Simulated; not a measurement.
# InCl3 (SMILES [Cl][In]([Cl])[Cl]): r2SCAN/def2-SVP (core potential)

What is the electronic atomisation energy of InCl3 at r2SCAN/def2-SVP (core potential)? 

The calculation is run with an electronic-structure code.

42 further runs of the same task are left out: 6 that didn't finish, 36 set aside as unsound or not needed. Runs told in other sessions of the task aren't counted.

### Step 1. The molecule

InCl3: 4 atoms, total charge 0, spin state singlet. As SMILES, `[Cl][In]([Cl])[Cl]`. The coordinates come from a PBE0-D4/def2-TZVP relaxation.

Bond lengths: Cl1–In2 2.293 Å, In2–Cl3 2.293 Å, In2–Cl4 2.293 Å. Angles: Cl1–In2–Cl3 120.0°, Cl1–In2–Cl4 120.0°, Cl3–In2–Cl4 120.0°.

### Step 2. A single-point energy at r2SCAN/def2-SVP (core potential)

Input file in.yaml:

```yaml
crystal:
  periodic: [false, false, false]
  atoms:
    - {symbol: Cl, position_ang: [-0.202900, 0.521500, 2.213600]}
    - {symbol: In, position_ang: [0.014400, -0.014800, -0.005300]}
    - {symbol: Cl, position_ang: [1.015900, -1.985200, -0.615300]}
    - {symbol: Cl, position_ang: [-0.772000, 1.418300, -1.613200]}
basis:
  gaussian: {orbitals: def2-SVP}
hamiltonian: {xc: r2scan}
accuracy: high
output: {orbitals: {seedname: orbitals}}
```

Run with:

```sh
$ dft run in.yaml --threads 1 --pin off --max-ram 3480MiB --events-out events.jsonl --progress --plain --runs-dir runs
```

The program printed:

```text
Warning: RAYON_NUM_THREADS=1 ignored (pool sized by the plan → 1); use --threads N
Functional definition: r2SCAN
  name "r2SCAN"
  parameter k0 = 0.174
  parameter k1 = 0.065
  parameter a1 = 4.9479
  exchange = r2scan_x(k0 = k0, k1 = k1, a1 = a1)
  correlation = r2scan_c
1621 factors; integrals over basis functions are off by at most 1.1e-8 eV
mean field evaluation 1: about -42732.2109 eV, gradient 2.3e1 eV
mean field evaluation 2: about -42729.7865 eV, gradient 3.7e1 eV
mean field evaluation 4: about -42733.6776 eV, gradient 5.4e-1 eV
mean field evaluation 8: about -42733.6724 eV, gradient 4.4e-3 eV
mean field evaluation 16: about -42733.6724 eV, gradient 6.3e-7 eV
mean field -42733.67239261 eV, -1570.4334945048 hartree, gradient 9.1e-9 eV, S^2 0.000000; 0 other end points of the search recorded, 0 dependent functions left out
reference -42733.67239367 eV, -1570.4334945441 hartree; 36, 36 occupied and 44, 44 virtual orbitals, 1621 factors
Total energy: -42733.67239367 eV, -1570.4334945441 hartree
```

Run time: 15 s. Hardware: 1 thread of Arm Neoverse V1, shared host; peak memory 0.25 GiB.

### Step 3. The Cl atom, same level

Input file molecule.yaml:

```yaml
crystal:
  periodic: [false, false, false]
  atoms:
    - {symbol: Cl, position_ang: [0.000000, 0.000000, 0.000000]}
basis:
  gaussian:
    orbitals: def2-SVP
magnetization:
  spin_polarized: true
  initial_magnetization: 1
accuracy: high
hamiltonian:
  xc: r2scan
```

Run the same way, it converges to -459.95999 Eh (log not shown).

### Step 4. The In atom at the same level

Input file job.yaml:

```yaml
basis:
  gaussian: {orbitals: def2-SVP}
crystal:
  periodic: [false, false, false]
  atoms:
    - {symbol: In, position_ang: [0.000000, 0.000000, 0.000000]}
magnetization: {spin_polarized: true, initial_magnetization: 1}
hamiltonian: {xc: {name: r2SCAN}}
accuracy: high
```

Run the same way, it converges to -190.17664 Eh (log not shown).

### Step 5. Summary of results

Level: r2SCAN/def2-SVP (core potential).

```
                     quantity           value
       molecule: total energy  -1570.43349 Eh
        molecule: HOMO energy        -8.25 eV
        molecule: LUMO energy        -3.50 eV
      molecule: HOMO–LUMO gap         4.75 eV
        Cl atom: total energy   -459.95999 Eh
                Cl atom: ⟨S²⟩           0.753
        In atom: total energy   -190.17664 Eh
                In atom: ⟨S²⟩           0.754
electronic atomisation energy       10.256 eV
```

Taking the molecule apart into free atoms costs 10.26 eV (990 kJ/mol), before zero-point energy and without spin-orbit coupling.
